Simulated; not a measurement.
# WO: energy against volume

This session on WO sets out to follow the energy without spin against volume.

Program: an electronic-structure code. Level of theory: DFT r2SCAN+U, scalar-relativistic, plane waves, PAW. These are calculated values, not measurements.

12 further runs of the same task are left out: 12 that didn't finish. Runs told in other sessions of the task aren't counted.

**1. Starting point**

It takes space group Pm-3m (No. 221, cubic). The conventional cell has a = 2.915 Å, b = 2.915 Å, c = 2.915 Å, α = 90.00°, β = 90.00°, γ = 90.00°. Around W (site symmetry m-3m) lie 8 O at 2.52 Å. Around O (site symmetry m-3m) lie 8 W at 2.52 Å.

As a file:

```
W O
1.0
     2.91456    0.00000    0.00000
     0.00000    2.91456    0.00000
     0.00000    0.00000    2.91456
W O
1 1
Direct
  0.00000 0.00000 0.00000
  0.50000 0.50000 0.50000
```

It is the result of an earlier relaxation at this level (volume 12.38 Å³/atom; gap on the mesh: none (metal)).

This is a hypothetical structure, made by putting the elements on a prototype's sites.

**2. V/V0 = 0.8, start: no spin polarisation**

Contents of input.yaml:

```yaml
crystal:
  lattice:
    - [2.7056390868, 0.0, 0.0]
    - [0.0, 2.7056390868, 0.0]
    - [0.0, 0.0, 2.7056390868]
  atoms:
    - { symbol: W, position: [0.0, 0.0, 0.0] }
    - { symbol: O, position: [0.5, 0.5, 0.5] }
basis:
  ecutwfc: 500
kpoints:
  mp_grid: { grid: [14, 14, 14] }
hamiltonian:
  xc: r2scan
  hubbard: { sites: [{ species: W, l: d, u_eff: 6.2 }] }
scf:
  occupations: { method: gaussian, width: 0.1 }
output:
  forces: true
  stress: true
  eigenvalues: true
```

Launch:

```
$ dft run input.yaml --threads 1 --pin off --max-ram 2560MiB --backend cpu --events-out ev --progress --plain --runs-dir out
```

The log of the run, shortened:

```text
Warning: RAYON_NUM_THREADS=1 ignored (pool sized by the plan → 1); use --threads N
W: projections on atomic orbitals take those of the free atom [Kr 4d10 4f14] 5s2 5p6 5d4 6s2, of charge +0.00 (hamiltonian.pseudopotentials.projection_atoms); the dataset's partial waves leave at most 6.5e-5 of an orbital's norm unspanned inside its sphere
O: projections on atomic orbitals take those of the free atom [He] 2s2 2p4, of charge +0.00 (hamiltonian.pseudopotentials.projection_atoms); the dataset's partial waves leave at most 1.9e-8 of an orbital's norm unspanned inside its sphere
[...]
Pseudopotentials: kind: paw
Pseudopotential: W, paw, valence charge 14, recommended cutoff 500 eV (meta_gga), W.paw
Pseudopotential: O, paw, valence charge 6, recommended cutoff 500 eV (meta_gga), O.paw
Functional definition: r2SCAN
[...]
Crystal: 2 atoms, lattice volume = 19.807 Å³
Basis set: ecut = 500 eV, 485 PW (Γ), exchange–correlation on 80×80×80 points (64 copies of the dense FFT grid, shifted against one another)
Bands: 14, of which v1, the nominal top of the filled ones, is band 10 counted from 1 (9 counted from 0)
Symmetry: 48 space group operations
Space group: Pm-3m (ITA 221), of the structure as read, at distance tolerance 2.7e-5 Å
k-points: 120 of 2744
[...]
SCF iter   1: F=—  HF=-10954.035187 eV  |F-HF|=—  |Δ(HF+E_count)|=         —  Δρ=6.79e-2  dr2=5.89e-1  dr2_τ=1.03e-1  ethr=2.94e-3  ⟨swp⟩=1.0  Hψ=10998  notcnv=0
[...]
SCF iter  10: F=-10956.337949 eV  HF=-10956.337949 eV  |F-HF|=1.63e-8  |Δ(HF+E_count)|=   3.94e-6  Δρ=9.53e-6  dr2=6.40e-9  dr2_τ=7.92e-10  ethr=5.00e-10  ⟨swp⟩=3.7  Hψ=7404  notcnv=0
[...]
SCF converged after 10 iterations
Free energy (F): -10956.337949 eV
[...]
E sigma→0 (E₀):  -10956.335979 eV
Entropy (-TS):   -0.003939 eV (-1.970 meV/atom)
Fermi energy:    24.327889 eV
[...]
--- Forces (eV/Å), atoms counted from 1 ---
  atom   1  W     -0.00000000    -0.00000000     0.00000000
  atom   2  O      0.00000000     0.00000000    -0.00000000
[...]
--- Stress (GPa, compression-positive) ---
       59.744310       0.000000       0.000000
        0.000000      59.744310      -0.000000
        0.000000       0.000000      59.744310
  P = ⅓ Tr σ = 59.7443 GPa (597.443 kbar)
--- Band table (eV; the first three rows and the last of 120) ---
  k-point 0: bands = ["-53.6147", "-16.8293", "-16.8293", "-16.8293", "-0.6871", "14.8163", "14.8163", "17.6101", "17.6101", "17.6101", "22.0013", "28.1706", "28.1706", "28.1706"]
[...]
Occupation matrices written to <dir>
```

Run time: 12 s. Hardware: 1 thread of Oxide Virtual Turin-like (Zen 5), shared host; peak memory 0.42 GiB.

This run gives -5478.1680 eV/atom at zero smearing, pressure 59.74 GPa and no gap on the mesh. The log warns that the count of filled bands differs between k-points.

**3. V/V0 = 0.86, start: no spin polarisation**

Changes to input.yaml since step 2:

```diff
@@ -2,5 +2,5 @@
   lattice:
-    - [2.7056390868, 0.0, 0.0]
-    - [0.0, 2.7056390868, 0.0]
-    - [0.0, 0.0, 2.7056390868]
+    - [2.771656159, 0.0, 0.0]
+    - [0.0, 2.771656159, 0.0]
+    - [0.0, 0.0, 2.771656159]
   atoms:
```

Launch:

```
$ dft run input.yaml --threads 1 --pin off --max-ram 2560MiB --backend cpu --events-out ev --progress --plain --runs-dir out
```

The log of the run, shortened:

```text
Warning: RAYON_NUM_THREADS=1 ignored (pool sized by the plan → 1); use --threads N
W: projections on atomic orbitals take those of the free atom [Kr 4d10 4f14] 5s2 5p6 5d4 6s2, of charge +0.00 (hamiltonian.pseudopotentials.projection_atoms); the dataset's partial waves leave at most 6.5e-5 of an orbital's norm unspanned inside its sphere
O: projections on atomic orbitals take those of the free atom [He] 2s2 2p4, of charge +0.00 (hamiltonian.pseudopotentials.projection_atoms); the dataset's partial waves leave at most 1.9e-8 of an orbital's norm unspanned inside its sphere
[...]
[... 4 set-up lines as earlier in the session ...]
[...]
Crystal: 2 atoms, lattice volume = 21.292 Å³
[...]
SCF iter  11: F=-10956.766828 eV  HF=-10956.766828 eV  |F-HF|=5.29e-9  |Δ(HF+E_count)|=   2.70e-8  Δρ=6.21e-6  dr2=7.97e-9  dr2_τ=6.53e-10  ethr=5.00e-10  ⟨swp⟩=5.1  Hψ=6787  notcnv=0
[...]
SCF converged after 11 iterations
Free energy (F): -10956.766828 eV
[...]
E sigma→0 (E₀):  -10956.764804 eV
Entropy (-TS):   -0.004048 eV (-2.024 meV/atom)
Fermi energy:    22.310022 eV
[...]
--- Forces (eV/Å), atoms counted from 1 ---
  atom   1  W     -0.00000000    -0.00000000    -0.00000000
  atom   2  O      0.00000000     0.00000000     0.00000000
[...]
--- Stress (GPa, compression-positive) ---
       34.460148       0.000000       0.000000
       -0.000000      34.460148       0.000000
        0.000000       0.000000      34.460148
  P = ⅓ Tr σ = 34.4601 GPa (344.601 kbar)
--- Band table (eV; the first three rows and the last of 120) ---
  k-point 0: bands = ["-55.5496", "-18.8129", "-18.8129", "-18.8129", "-1.7222", "13.3311", "13.3311", "16.2070", "16.2070", "16.2070", "19.6198", "26.1458", "26.1458", "26.1458"]
[...]
Occupation matrices written to <dir>
```

Wall time 8.4 s (1 thread of Oxide Virtual Turin-like (Zen 5), shared host); peak memory 0.45 GiB.

Read-out: -5478.3824 eV/atom at zero smearing, pressure 34.46 GPa and no gap on the mesh. The log warns that the count of filled bands differs between k-points.

**4. V/V0 = 0.92, start: no spin polarisation**

Changes to input.yaml since step 3:

```diff
@@ -2,5 +2,5 @@
   lattice:
-    - [2.771656159, 0.0, 0.0]
-    - [0.0, 2.771656159, 0.0]
-    - [0.0, 0.0, 2.771656159]
+    - [2.8346698058, 0.0, 0.0]
+    - [0.0, 2.8346698058, 0.0]
+    - [0.0, 0.0, 2.8346698058]
   atoms:
```

Launch:

```
$ dft run input.yaml --threads 1 --pin off --max-ram 2560MiB --backend cpu --events-out ev --progress --plain --runs-dir out
```

The log of the run, shortened:

```text
Warning: RAYON_NUM_THREADS=1 ignored (pool sized by the plan → 1); use --threads N
W: projections on atomic orbitals take those of the free atom [Kr 4d10 4f14] 5s2 5p6 5d4 6s2, of charge +0.00 (hamiltonian.pseudopotentials.projection_atoms); the dataset's partial waves leave at most 6.5e-5 of an orbital's norm unspanned inside its sphere
O: projections on atomic orbitals take those of the free atom [He] 2s2 2p4, of charge +0.00 (hamiltonian.pseudopotentials.projection_atoms); the dataset's partial waves leave at most 1.9e-8 of an orbital's norm unspanned inside its sphere
[...]
[... 4 set-up lines as earlier in the session ...]
[...]
Crystal: 2 atoms, lattice volume = 22.778 Å³
[...]
SCF iter  10: F=-10957.008380 eV  HF=-10957.008380 eV  |F-HF|=1.51e-9  |Δ(HF+E_count)|=   1.11e-7  Δρ=4.24e-6  dr2=4.04e-9  dr2_τ=9.10e-10  ethr=5.00e-10  ⟨swp⟩=6.2  Hψ=7572  notcnv=0
[...]
SCF converged after 10 iterations
Free energy (F): -10957.008380 eV
[...]
E sigma→0 (E₀):  -10957.007174 eV
Entropy (-TS):   -0.002412 eV (-1.206 meV/atom)
Fermi energy:    20.452385 eV
[...]
--- Forces (eV/Å), atoms counted from 1 ---
  atom   1  W     -0.00000000    -0.00000000    -0.00000000
  atom   2  O     -0.00000000     0.00000000     0.00000000
[...]
--- Stress (GPa, compression-positive) ---
       17.972412      -0.000000       0.000000
        0.000000      17.972412      -0.000000
        0.000000      -0.000000      17.972412
  P = ⅓ Tr σ = 17.9724 GPa (179.724 kbar)
--- Band table (eV; the first three rows and the last of 120) ---
  k-point 0: bands = ["-57.2109", "-20.5146", "-20.5146", "-20.5146", "-2.6428", "11.9777", "11.9777", "14.9683", "14.9683", "14.9683", "17.5887", "24.4317", "24.4317", "24.4317"]
[...]
Occupation matrices written to <dir>
```

Run time: 9.6 s. Hardware: 1 thread of Oxide Virtual Turin-like (Zen 5), shared host; peak memory 0.46 GiB.

Read-out: -5478.5036 eV/atom at zero smearing, pressure 17.97 GPa and no gap on the mesh. The log warns that the count of filled bands differs between k-points.

**5. V/V0 = 0.96, start: no spin polarisation**

Changes to input.yaml since step 4:

```diff
@@ -2,5 +2,5 @@
   lattice:
-    - [2.8346698058, 0.0, 0.0]
-    - [0.0, 2.8346698058, 0.0]
-    - [0.0, 0.0, 2.8346698058]
+    - [2.8751705607, 0.0, 0.0]
+    - [0.0, 2.8751705607, 0.0]
+    - [0.0, 0.0, 2.8751705607]
   atoms:
```

Launch:

```
$ dft run input.yaml --threads 1 --pin off --max-ram 2560MiB --backend cpu --events-out ev --progress --plain --runs-dir out
```

The log of the run, shortened:

```text
Warning: RAYON_NUM_THREADS=1 ignored (pool sized by the plan → 1); use --threads N
W: projections on atomic orbitals take those of the free atom [Kr 4d10 4f14] 5s2 5p6 5d4 6s2, of charge +0.00 (hamiltonian.pseudopotentials.projection_atoms); the dataset's partial waves leave at most 6.5e-5 of an orbital's norm unspanned inside its sphere
O: projections on atomic orbitals take those of the free atom [He] 2s2 2p4, of charge +0.00 (hamiltonian.pseudopotentials.projection_atoms); the dataset's partial waves leave at most 1.9e-8 of an orbital's norm unspanned inside its sphere
[...]
[... 4 set-up lines as earlier in the session ...]
[...]
Crystal: 2 atoms, lattice volume = 23.768 Å³
[...]
SCF iter  10: F=-10957.088770 eV  HF=-10957.088770 eV  |F-HF|=3.07e-9  |Δ(HF+E_count)|=   1.64e-6  Δρ=5.31e-6  dr2=4.90e-9  dr2_τ=1.52e-9  ethr=5.00e-10  ⟨swp⟩=3.4  Hψ=6978  notcnv=0
[...]
SCF converged after 10 iterations
Free energy (F): -10957.088770 eV
[...]
E sigma→0 (E₀):  -10957.087678 eV
Entropy (-TS):   -0.002185 eV (-1.093 meV/atom)
Fermi energy:    19.298027 eV
[...]
--- Forces (eV/Å), atoms counted from 1 ---
  atom   1  W     -0.00000000     0.00000000    -0.00000000
  atom   2  O      0.00000000    -0.00000000     0.00000000
[...]
--- Stress (GPa, compression-positive) ---
        8.335785      -0.000000       0.000000
        0.000000       8.335785       0.000000
        0.000000      -0.000000       8.335785
  P = ⅓ Tr σ = 8.3358 GPa (83.358 kbar)
--- Band table (eV; the first three rows and the last of 120) ---
  k-point 0: bands = ["-58.2287", "-21.5524", "-21.5524", "-21.5524", "-3.2027", "11.1883", "11.1883", "14.2222", "14.2222", "14.2222", "16.3840", "23.3594", "23.3594", "23.3594"]
[...]
Occupation matrices written to <dir>
```

It took 11 s on 1 thread of Oxide Virtual Turin-like (Zen 5), shared host; peak memory 0.46 GiB.

Read-out: -5478.5438 eV/atom at zero smearing, pressure 8.34 GPa and no gap on the mesh. The log warns that the count of filled bands differs between k-points.

**6. V/V0 = 1, start: no spin polarisation**

Changes to input.yaml since step 5:

```diff
@@ -2,5 +2,5 @@
   lattice:
-    - [2.8751705607, 0.0, 0.0]
-    - [0.0, 2.8751705607, 0.0]
-    - [0.0, 0.0, 2.8751705607]
+    - [2.9145613536, 0.0, 0.0]
+    - [0.0, 2.9145613536, 0.0]
+    - [0.0, 0.0, 2.9145613536]
   atoms:
```

Launch:

```
$ dft run input.yaml --threads 1 --pin off --max-ram 2560MiB --backend cpu --events-out ev --progress --plain --runs-dir out
```

The log of the run, shortened:

```text
Warning: RAYON_NUM_THREADS=1 ignored (pool sized by the plan → 1); use --threads N
W: projections on atomic orbitals take those of the free atom [Kr 4d10 4f14] 5s2 5p6 5d4 6s2, of charge +0.00 (hamiltonian.pseudopotentials.projection_atoms); the dataset's partial waves leave at most 6.5e-5 of an orbital's norm unspanned inside its sphere
O: projections on atomic orbitals take those of the free atom [He] 2s2 2p4, of charge +0.00 (hamiltonian.pseudopotentials.projection_atoms); the dataset's partial waves leave at most 1.9e-8 of an orbital's norm unspanned inside its sphere
[...]
[... 4 set-up lines as earlier in the session ...]
[...]
Crystal: 2 atoms, lattice volume = 24.758 Å³
[...]
SCF iter  11: F=-10957.113960 eV  HF=-10957.113960 eV  |F-HF|=5.47e-8  |Δ(HF+E_count)|=   1.10e-5  Δρ=1.72e-5  dr2=3.17e-8  dr2_τ=3.41e-9  ethr=5.00e-10  ⟨swp⟩=4.1  Hψ=7385  notcnv=0
[...]
SCF converged after 11 iterations
Free energy (F): -10957.113960 eV
[...]
E sigma→0 (E₀):  -10957.112932 eV
Entropy (-TS):   -0.002056 eV (-1.028 meV/atom)
Fermi energy:    18.182598 eV
[...]
--- Forces (eV/Å), atoms counted from 1 ---
  atom   1  W     -0.00000000     0.00000000     0.00000000
  atom   2  O      0.00000000    -0.00000000     0.00000000
[...]
--- Stress (GPa, compression-positive) ---
       -0.001638       0.000000       0.000000
       -0.000000      -0.001638      -0.000000
        0.000000      -0.000000      -0.001638
  P = ⅓ Tr σ = -0.0016 GPa (-0.016 kbar)
--- Band table (eV; the first three rows and the last of 120) ---
  k-point 0: bands = ["-59.1725", "-22.5128", "-22.5128", "-22.5128", "-3.7301", "10.4672", "10.4672", "13.5261", "13.5261", "13.5261", "15.2835", "22.3531", "22.3531", "22.3531"]
[...]
Occupation matrices written to <dir>
```

It took 7.8 s on 1 thread of Oxide Virtual Turin-like (Zen 5), shared host; peak memory 0.47 GiB.

Read-out: -5478.5565 eV/atom at zero smearing, pressure 0.00 GPa and no gap on the mesh. The log warns that the count of filled bands differs between k-points.

[end of part 1 of 2]
